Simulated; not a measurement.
# NaZn47HO48 defect cell: relaxing the atoms and phonons

Aim: for NaZn47HO48 defect cell, 2 runs in a chain (relaxing the atoms and phonons).

Program: an electronic-structure code. Level of theory: DFT PBE, scalar-relativistic, plane waves, PAW. These are calculated values, not measurements.

**1. The system as given**

The structure is triclinic, space group P1 (No. 1). Conventional cell: a = 9.748 Å, b = 10.411 Å, c = 11.256 Å, α = 90.00°, β = 90.00°, γ = 90.00°. Na (site symmetry 1) is surrounded by 1 H at 1.79 Å and 3 O at 1.86 to 1.87 Å. O (site symmetry 1) is surrounded by 1 Na at 1.87 Å and 3 Zn at 1.98 Å. O (site symmetry 1) is surrounded by 1 H at 0.94 Å. O (site symmetry 1) has 1 Na at 1.86 Å and 3 Zn at 1.97 to 1.98 Å as nearest neighbours. Zn (site symmetry 1) is surrounded by 4 O at 1.97 to 1.98 Å. Around Zn (site symmetry 1) lie 4 O at 1.91 to 1.98 Å. Only part of the 97 independent sites is listed.

Coordinates:

```
Na O Zn H
1.0
     9.74790    0.00000    0.00000
     0.00000   11.25591    0.00000
     0.00000    0.00000   10.41140
Na O Zn H
1 48 47 1
Direct
  0.00000 0.95789 0.01529
  0.00000 0.00000 0.18950
  0.00000 0.18772 0.93186
  0.16667 0.91667 0.93950
  0.83333 0.91667 0.93950
  0.00000 0.00000 0.68950
  0.33333 0.00000 0.18950
  0.66667 0.00000 0.18950
  0.16667 0.25000 0.18950
  0.16667 0.75000 0.18950
  0.83333 0.25000 0.18950
  0.83333 0.75000 0.18950
  0.00000 0.66667 0.93950
  0.33333 0.16667 0.93950
  0.66667 0.16667 0.93950
  0.33333 0.00000 0.68950
  0.66667 0.00000 0.68950
  0.16667 0.25000 0.68950
  0.16667 0.75000 0.68950
  0.83333 0.25000 0.68950
  0.83333 0.75000 0.68950
  0.00000 0.16667 0.43950
  0.16667 0.91667 0.43950
  0.83333 0.91667 0.43950
  0.33333 0.66667 0.93950
  0.66667 0.66667 0.93950
  0.16667 0.41667 0.93950
  0.50000 0.91667 0.93950
  0.83333 0.41667 0.93950
  0.00000 0.66667 0.43950
  0.33333 0.16667 0.43950
  0.66667 0.16667 0.43950
  0.00000 0.50000 0.18950
  0.50000 0.25000 0.18950
  0.50000 0.75000 0.18950
  0.00000 0.50000 0.68950
  0.50000 0.25000 0.68950
  0.50000 0.75000 0.68950
  0.33333 0.66667 0.43950
  0.66667 0.66667 0.43950
  0.16667 0.41667 0.43950
  0.50000 0.91667 0.43950
  0.83333 0.41667 0.43950
  0.33333 0.50000 0.18950
  0.66667 0.50000 0.18950
  0.50000 0.41667 0.93950
  0.33333 0.50000 0.68950
  0.66667 0.50000 0.68950
  0.50000 0.41667 0.43950
  0.00000 0.16667 0.25000
  0.00000 0.16667 0.75000
  0.16667 0.91667 0.25000
  0.16667 0.91667 0.75000
  0.83333 0.91667 0.25000
  0.83333 0.91667 0.75000
  0.33333 0.00000 0.00000
  0.66667 0.00000 0.00000
  0.16667 0.25000 0.00000
  0.16667 0.75000 0.00000
  0.83333 0.25000 0.00000
  0.83333 0.75000 0.00000
  0.00000 0.66667 0.25000
  0.00000 0.66667 0.75000
  0.33333 0.16667 0.25000
  0.33333 0.16667 0.75000
  0.66667 0.16667 0.25000
  0.66667 0.16667 0.75000
  0.00000 0.00000 0.50000
  0.33333 0.66667 0.25000
  0.33333 0.66667 0.75000
  0.66667 0.66667 0.25000
  0.66667 0.66667 0.75000
  0.16667 0.41667 0.25000
  0.16667 0.41667 0.75000
  0.50000 0.91667 0.25000
  0.50000 0.91667 0.75000
  0.83333 0.41667 0.25000
  0.83333 0.41667 0.75000
  0.00000 0.50000 0.00000
  0.50000 0.25000 0.00000
  0.50000 0.75000 0.00000
  0.33333 0.00000 0.50000
  0.66667 0.00000 0.50000
  0.16667 0.25000 0.50000
  0.16667 0.75000 0.50000
  0.83333 0.25000 0.50000
  0.83333 0.75000 0.50000
  0.33333 0.50000 0.00000
  0.66667 0.50000 0.00000
  0.50000 0.41667 0.25000
  0.50000 0.41667 0.75000
  0.00000 0.50000 0.50000
  0.50000 0.25000 0.50000
  0.50000 0.75000 0.50000
  0.33333 0.50000 0.50000
  0.66667 0.50000 0.50000
  0.00308 0.10963 0.96374
```

**2. Relaxing the atoms: NaZn47HO48 defect cell, no spin**

input.yaml reads:

```yaml
crystal:
  lattice:
    - [9.7479, 0.0, 0.0]
    - [0.0, 11.25590538, 0.0]
    - [0.0, 0.0, 10.4114]
  atoms:
    - { symbol: Na, position: [0.0, 0.95788924, 0.01528621] }
    - { symbol: O, position: [0.0, 0.0, 0.1895] }
    - { symbol: O, position: [0.0, 0.18772205, 0.9318569] }
    - { symbol: O, position: [0.16666667, 0.91666667, 0.9395] }
    - { symbol: O, position: [0.83333333, 0.91666667, 0.9395] }
    - { symbol: Zn, position: [0.0, 0.16666667, 0.25] }
    - { symbol: Zn, position: [0.0, 0.16666667, 0.75] }
    - { symbol: Zn, position: [0.16666667, 0.91666667, 0.25] }
    - { symbol: Zn, position: [0.16666667, 0.91666667, 0.75] }
    - { symbol: Zn, position: [0.83333333, 0.91666667, 0.25] }
    - { symbol: Zn, position: [0.83333333, 0.91666667, 0.75] }
    - { symbol: O, position: [0.0, 0.0, 0.6895] }
    - { symbol: Zn, position: [0.33333333, 0.0, 0.0] }
    - { symbol: Zn, position: [0.66666667, 0.0, 0.0] }
    - { symbol: Zn, position: [0.16666667, 0.25, 0.0] }
    - { symbol: Zn, position: [0.16666667, 0.75, 0.0] }
    - { symbol: Zn, position: [0.83333333, 0.25, 0.0] }
    - { symbol: Zn, position: [0.83333333, 0.75, 0.0] }
    - { symbol: O, position: [0.33333333, 0.0, 0.1895] }
    - { symbol: O, position: [0.66666667, 0.0, 0.1895] }
    - { symbol: O, position: [0.16666667, 0.25, 0.1895] }
    - { symbol: O, position: [0.16666667, 0.75, 0.1895] }
    - { symbol: O, position: [0.83333333, 0.25, 0.1895] }
    - { symbol: O, position: [0.83333333, 0.75, 0.1895] }
    - { symbol: O, position: [0.0, 0.66666667, 0.9395] }
    - { symbol: O, position: [0.33333333, 0.16666667, 0.9395] }
    - { symbol: O, position: [0.66666667, 0.16666667, 0.9395] }
    - { symbol: Zn, position: [0.0, 0.66666667, 0.25] }
    - { symbol: Zn, position: [0.0, 0.66666667, 0.75] }
    - { symbol: Zn, position: [0.33333333, 0.16666667, 0.25] }
    - { symbol: Zn, position: [0.33333333, 0.16666667, 0.75] }
    - { symbol: Zn, position: [0.66666667, 0.16666667, 0.25] }
    - { symbol: Zn, position: [0.66666667, 0.16666667, 0.75] }
    - { symbol: O, position: [0.33333333, 0.0, 0.6895] }
    - { symbol: O, position: [0.66666667, 0.0, 0.6895] }
    - { symbol: O, position: [0.16666667, 0.25, 0.6895] }
    - { symbol: O, position: [0.16666667, 0.75, 0.6895] }
    - { symbol: O, position: [0.83333333, 0.25, 0.6895] }
    - { symbol: O, position: [0.83333333, 0.75, 0.6895] }
    - { symbol: O, position: [0.0, 0.16666667, 0.4395] }
    - { symbol: O, position: [0.16666667, 0.91666667, 0.4395] }
    - { symbol: O, position: [0.83333333, 0.91666667, 0.4395] }
    - { symbol: O, position: [0.33333333, 0.66666667, 0.9395] }
    - { symbol: O, position: [0.66666667, 0.66666667, 0.9395] }
    - { symbol: O, position: [0.16666667, 0.41666667, 0.9395] }
    - { symbol: O, position: [0.5, 0.91666667, 0.9395] }
    - { symbol: O, position: [0.83333333, 0.41666667, 0.9395] }
    - { symbol: Zn, position: [0.0, 0.0, 0.5] }
    - { symbol: Zn, position: [0.33333333, 0.66666667, 0.25] }
    - { symbol: Zn, position: [0.33333333, 0.66666667, 0.75] }
    - { symbol: Zn, position: [0.66666667, 0.66666667, 0.25] }
    - { symbol: Zn, position: [0.66666667, 0.66666667, 0.75] }
    - { symbol: Zn, position: [0.16666667, 0.41666667, 0.25] }
    - { symbol: Zn, position: [0.16666667, 0.41666667, 0.75] }
    - { symbol: Zn, position: [0.5, 0.91666667, 0.25] }
    - { symbol: Zn, position: [0.5, 0.91666667, 0.75] }
    - { symbol: Zn, position: [0.83333333, 0.41666667, 0.25] }
    - { symbol: Zn, position: [0.83333333, 0.41666667, 0.75] }
    - { symbol: Zn, position: [0.0, 0.5, 0.0] }
    - { symbol: Zn, position: [0.5, 0.25, 0.0] }
    - { symbol: Zn, position: [0.5, 0.75, 0.0] }
    - { symbol: O, position: [0.0, 0.66666667, 0.4395] }
    - { symbol: O, position: [0.33333333, 0.16666667, 0.4395] }
    - { symbol: O, position: [0.66666667, 0.16666667, 0.4395] }
    - { symbol: O, position: [0.0, 0.5, 0.1895] }
    - { symbol: O, position: [0.5, 0.25, 0.1895] }
    - { symbol: O, position: [0.5, 0.75, 0.1895] }
    - { symbol: Zn, position: [0.33333333, 0.0, 0.5] }
    - { symbol: Zn, position: [0.66666667, 0.0, 0.5] }
    - { symbol: Zn, position: [0.16666667, 0.25, 0.5] }
    - { symbol: Zn, position: [0.16666667, 0.75, 0.5] }
    - { symbol: Zn, position: [0.83333333, 0.25, 0.5] }
    - { symbol: Zn, position: [0.83333333, 0.75, 0.5] }
    - { symbol: O, position: [0.0, 0.5, 0.6895] }
    - { symbol: O, position: [0.5, 0.25, 0.6895] }
    - { symbol: O, position: [0.5, 0.75, 0.6895] }
    - { symbol: Zn, position: [0.33333333, 0.5, 0.0] }
    - { symbol: Zn, position: [0.66666667, 0.5, 0.0] }
    - { symbol: O, position: [0.33333333, 0.66666667, 0.4395] }
    - { symbol: O, position: [0.66666667, 0.66666667, 0.4395] }
    - { symbol: O, position: [0.16666667, 0.41666667, 0.4395] }
    - { symbol: O, position: [0.5, 0.91666667, 0.4395] }
    - { symbol: O, position: [0.83333333, 0.41666667, 0.4395] }
    - { symbol: O, position: [0.33333333, 0.5, 0.1895] }
    - { symbol: O, position: [0.66666667, 0.5, 0.1895] }
    - { symbol: O, position: [0.5, 0.41666667, 0.9395] }
    - { symbol: Zn, position: [0.5, 0.41666667, 0.25] }
    - { symbol: Zn, position: [0.5, 0.41666667, 0.75] }
    - { symbol: O, position: [0.33333333, 0.5, 0.6895] }
    - { symbol: O, position: [0.66666667, 0.5, 0.6895] }
    - { symbol: Zn, position: [0.0, 0.5, 0.5] }
    - { symbol: Zn, position: [0.5, 0.25, 0.5] }
    - { symbol: Zn, position: [0.5, 0.75, 0.5] }
    - { symbol: O, position: [0.5, 0.41666667, 0.4395] }
    - { symbol: Zn, position: [0.33333333, 0.5, 0.5] }
    - { symbol: Zn, position: [0.66666667, 0.5, 0.5] }
    - { symbol: H, position: [0.00307759, 0.10962707, 0.96373883] }
scf:
  occupations: { method: fixed }
output:
  forces: true
  stress: false
  eigenvalues: true
kpoints:
  mp_grid: { grid: [2, 2, 2], shift: [0.5, 0.5, 0.5] }
hamiltonian:
  xc: pbe
relax:
  f_tol: 0.01
  max_steps: 60
```

On the command line:

```sh
dft run input.yaml --threads 8 --pin off --max-ram 18432MiB --backend cpu --events-out ev --progress --plain --runs-dir out
```

Standard output:

```text
Warning: RAYON_NUM_THREADS=8 ignored (pool sized by the plan → 8); use --threads N
Engine: dft, x86_64-unknown-linux-gnu
Pseudopotentials: kind: paw
Pseudopotential: Na, paw, valence charge 9, recommended cutoff 420 eV (normal), Na.paw
Pseudopotential: O, paw, valence charge 6, recommended cutoff 420 eV (normal), O.paw
Pseudopotential: Zn, paw, valence charge 12, recommended cutoff 420 eV (normal), Zn.paw
Pseudopotential: H, paw, valence charge 1, recommended cutoff 420 eV (normal), H.paw
Functional definition: PBE
  parameter kappa = 0.804
  parameter beta = 0.06672455060314922
  exchange = pbe_x(kappa = kappa, mu = beta*pi^2/3)
  correlation = pbe_c(beta = beta)
Crystal: 97 atoms, lattice volume = 1142.354 Å³
Basis set: ecut = 420 eV, 22351 PW (Γ), exchange–correlation on 144×160×144 points (8 copies of the dense FFT grid, shifted against one another)
Bands: 528, of which v1, the nominal top of the filled ones, is band 431 counted from 1 (430 counted from 0)
Symmetry: 1 space group operations
Space group: P1 (ITA 1), of the structure as read, at distance tolerance 1.0e-4 Å
k-points: 4 of 8 (time reversal used)
Non-local potential: Na, projectors of the file, l = 0: 3, l = 1: 2, l = 2: 1
Non-local potential: O, projectors of the file, l = 0: 2, l = 1: 2, l = 2: 1
Non-local potential: Zn, projectors of the file, l = 0: 2, l = 1: 2, l = 2: 3, l = 3: 1
Non-local potential: H, projectors of the file, l = 0: 2, l = 1: 1
PAW form: soft (Blöchl's): semilocal exchange-correlation on the pseudo side does not see the compensation charge
PAW one-centre angular grid: Na, 110 points (default); XC on 64 Gauss nodes
PAW one-centre angular grid: O, 110 points (default); XC on 64 Gauss nodes
PAW one-centre angular grid: Zn, 590 points (default); XC on 64 Gauss nodes
PAW one-centre angular grid: H, 110 points (default); XC on 64 Gauss nodes
Initial density: superposition of atomic densities (neutral atoms: chi_scale 0, normalization atom), corrected by the library's trained network
Initial wavefunctions: pseudopotential atomic-orbital guess
Functional: x = pbe(κ = 0.804, μ = 0.2195149727645171), c = pbe(β = 0.06672455060314922)
SCF iter   1: F=—  HF=-184749.129384 eV  |F-HF|=—  |Δ(HF+E_count)|=         —  Δρ=1.47e-3  dr2=2.36e-2  ethr=1.77e-3  ⟨swp⟩=5.0  Hψ=7352  notcnv=0  defer=380
preconditioner: auto → Resta (q_TF=auto, 2.603 Å⁻¹)  ε∞=7.3  [insulator: Δε(μ)=1.818 eV  Ē_g=12.828 eV  n_scr=336 (ndim 8)  ℏωp=32.2 eV  f_vac=0.038  ε∞_Penn≈7.3]
SCF iter   2: F=—  HF=-184749.131729 eV  |F-HF|=—  |Δ(HF+E_count)|=   2.35e-3  Δρ=7.16e-4  dr2=6.68e-3  ethr=2.73e-6  ⟨swp⟩=2.0  Hψ=4164  notcnv=0  defer=380
SCF iter   3: F=—  HF=-184749.133524 eV  |F-HF|=—  |Δ(HF+E_count)|=   1.80e-3  Δρ=3.10e-4  dr2=2.16e-3  ethr=7.75e-7  ⟨swp⟩=2.0  Hψ=3468  notcnv=0  defer=380
SCF iter   4: F=—  HF=-184749.133227 eV  |F-HF|=—  |Δ(HF+E_count)|=   2.97e-4  Δρ=1.23e-4  dr2=2.45e-4  ethr=2.51e-7  ⟨swp⟩=2.0  Hψ=3468  notcnv=0  defer=380
SCF iter   5: F=—  HF=-184749.133207 eV  |F-HF|=—  |Δ(HF+E_count)|=   1.95e-5  Δρ=7.28e-5  dr2=6.50e-5  ethr=2.85e-8  ⟨swp⟩=3.0  Hψ=3468  notcnv=0  defer=380
SCF iter   6: F=—  HF=-184749.133202 eV  |F-HF|=—  |Δ(HF+E_count)|=   5.44e-6  Δρ=3.01e-5  dr2=1.13e-5  ethr=7.54e-9  ⟨swp⟩=2.0  Hψ=3460  notcnv=0  defer=380
SCF iter   7: F=-184749.133204 eV  HF=-184749.133203 eV  |F-HF|=5.85e-7  |Δ(HF+E_count)|=   1.17e-6  Δρ=1.28e-5  dr2=1.72e-6  ethr=2.90e-10  ⟨swp⟩=14.0  Hψ=14134  notcnv=0
SCF 1 converged in 7 iterations: F = -184749.133204 eV  dr2 = 1.72e-6
relax step   1: F+E_penalty+E_count = -184749.13320354 eV  Δ(F+E_penalty+E_count) = +0.000e0 eV  max|allowed force component| = 2.931e0 eV/Å  Δτ_max = 0.0000 Å  (7 SCF iters, dr2 threshold 2.50e-6 eV, accepted)
[... 11 lines left out ...]
relax step   2: F+E_penalty+E_count = -184750.01196502 eV  Δ(F+E_penalty+E_count) = -8.788e-1 eV  max|allowed force component| = 1.699e0 eV/Å  Δτ_max = 0.0828 Å  (6 SCF iters, dr2 threshold 1.00e-4 eV, accepted)
[... 35 lines left out ...]
[... 175 lines left out ...]
    - { symbol: O, position: [0.49965609569587255, 0.9165558068576455, 0.9413509545954384] }
    - { symbol: O, position: [0.8348902278946736, 0.416480574006959, 0.9398293720030946] }
    - { symbol: Zn, position: [-3.37101038010634e-5, 0.000992954979217004, 0.49417461864295764] }
    - { symbol: Zn, position: [0.3317864195033685, 0.6694361649198808, 0.24716877822771438] }
    - { symbol: Zn, position: [0.3350898930914358, 0.6672595399116282, 0.746280088371821] }
    - { symbol: Zn, position: [0.6682036128100343, 0.6693259463654377, 0.24714461167359553] }
    - { symbol: Zn, position: [0.6648799590896932, 0.6671599581384912, 0.7462764810550059] }
    - { symbol: Zn, position: [0.166183109303952, 0.41975951053893484, 0.24972581750979356] }
    - { symbol: Zn, position: [0.1672092890582621, 0.41935535357839376, 0.7489884842723582] }
    - { symbol: Zn, position: [0.49993138548859584, 0.9181794765857673, 0.2475308303827952] }
    - { symbol: Zn, position: [0.4999401139270212, 0.9176400735226451, 0.7518811947576505] }
    - { symbol: Zn, position: [0.8340024899615112, 0.41959724583857344, 0.24965456561050653] }
    - { symbol: Zn, position: [0.832932147123038, 0.41927784243348476, 0.7490921285803335] }
    - { symbol: Zn, position: [3.623125183204541e-5, 0.502333009203567, -0.0003398811494174127] }
    - { symbol: Zn, position: [0.5002223156881704, 0.24643841961250873, 0.0002841736558312757] }
    - { symbol: Zn, position: [0.5000051105950223, 0.7507559372788678, -0.0018304565934327615] }
    - { symbol: O, position: [2.4198269645470856e-5, 0.6680915392917691, 0.4366810340442855] }
    - { symbol: O, position: [0.3337577440474624, 0.1684956560899498, 0.4396834754206724] }
    - { symbol: O, position: [0.6663973480524029, 0.1685117368654579, 0.4396533275569985] }
    - { symbol: O, position: [5.649710565724844e-5, 0.5030332306133455, 0.1896635553249758] }
    - { symbol: O, position: [0.5001120518289003, 0.2519059413433715, 0.19023116555930691] }
    - { symbol: O, position: [0.5000335324006815, 0.7512050640732474, 0.18864520647028915] }
    - { symbol: Zn, position: [0.33612699552715863, 0.0023457566583075453, 0.5014653344182913] }
    - { symbol: Zn, position: [0.6637571489360987, 0.0023723927807247566, 0.5014454813939466] }
    - { symbol: Zn, position: [0.1694911989370113, 0.2535995095266709, 0.49946378485194076] }
    - { symbol: Zn, position: [0.166652502024693, 0.748515683987447, 0.5005975787640051] }
    - { symbol: Zn, position: [0.8306773275255933, 0.25355968185149935, 0.49950177959964537] }
    - { symbol: Zn, position: [0.8333263314105713, 0.7484255550315567, 0.5005444321051761] }
    - { symbol: O, position: [3.105019413734541e-5, 0.5012373559982998, 0.6899082928479333] }
    - { symbol: O, position: [0.5000653776427028, 0.25037106597741254, 0.6899005912696529] }
    - { symbol: O, position: [0.5000146548062562, 0.7520700229035897, 0.6871590650709506] }
    - { symbol: Zn, position: [0.3355106295227806, 0.4960909661901811, -0.0005930864803995251] }
    - { symbol: Zn, position: [0.6648257459992226, 0.49554544666864714, -0.0005790510628337627] }
    - { symbol: O, position: [0.33367861258324666, 0.667847668985913, 0.4374315626058757] }
    - { symbol: O, position: [0.6662926157832093, 0.6677694862620386, 0.4373989113942928] }
    - { symbol: O, position: [0.16681884589404297, 0.4195852059367281, 0.43958118992690254] }
    - { symbol: O, position: [0.49995634778468845, 0.918335456827627, 0.4376890029351773] }
    - { symbol: O, position: [0.8333036194580097, 0.4195188729176289, 0.4395322172187711] }
    - { symbol: O, position: [0.3332010651764705, 0.5017831860687917, 0.18936243217174545] }
    - { symbol: O, position: [0.6669955212129721, 0.501673452787481, 0.18935947998277775] }
    - { symbol: O, position: [0.4999973131384381, 0.4118727359823908, 0.9388825421729047] }
    - { symbol: Zn, position: [0.5000599507761533, 0.4187064990801695, 0.24920458011516394] }
    - { symbol: Zn, position: [0.5000419383880815, 0.41673694725952826, 0.7485828741247147] }
    - { symbol: O, position: [0.3342388130525878, 0.5001793894634784, 0.6882604876931558] }
    - { symbol: O, position: [0.6659236744749689, 0.5000597082742347, 0.6882613537879423] }
    - { symbol: Zn, position: [2.679695928699656e-5, 0.5024757805925989, 0.4992409614716149] }
    - { symbol: Zn, position: [0.5000740218469496, 0.25151141895727813, 0.49981595670843787] }
    - { symbol: Zn, position: [0.5000205291143012, 0.7521967120856754, 0.4967959099652529] }
    - { symbol: O, position: [0.5000420744253946, 0.4176009385510399, 0.4391090422267786] }
    - { symbol: Zn, position: [0.3342621881674308, 0.5019651140262698, 0.4980551234752106] }
    - { symbol: Zn, position: [0.6658806318458902, 0.5018883802298975, 0.49805709300059625] }
    - { symbol: H, position: [0.002790044644039143, 0.09001083784109941, 0.9468111772664869] }
```

Wall time 17 min (8 threads of Intel Xeon Platinum 8375C at 2.90GHz (Ice Lake), shared host); peak memory 9.9 GiB.

The steps of the relaxation:

```
step  E - E(step 1) (eV/cell)  largest force component (eV/Å)
   1                   0.0000                          2.9314
   2                  -0.8788                          1.6987
   3                  -1.5167                          0.2281
   4                  -1.3438                          0.6814
   5                  -1.5532                          0.0887
   6                  -1.5656                          0.0686
   7                  -1.5738                          0.0537
   8                  -1.5757                          0.0340
   9                  -1.5766                          0.0274
  10                  -1.5778                          0.0890
  11                  -1.5781                          0.0710
  12                  -1.5782                          0.0082
  13                  -1.5782                          0.0084
```

Step 1 is the start. Step 4 was tried and not accepted.

[end of part 1 of 2]
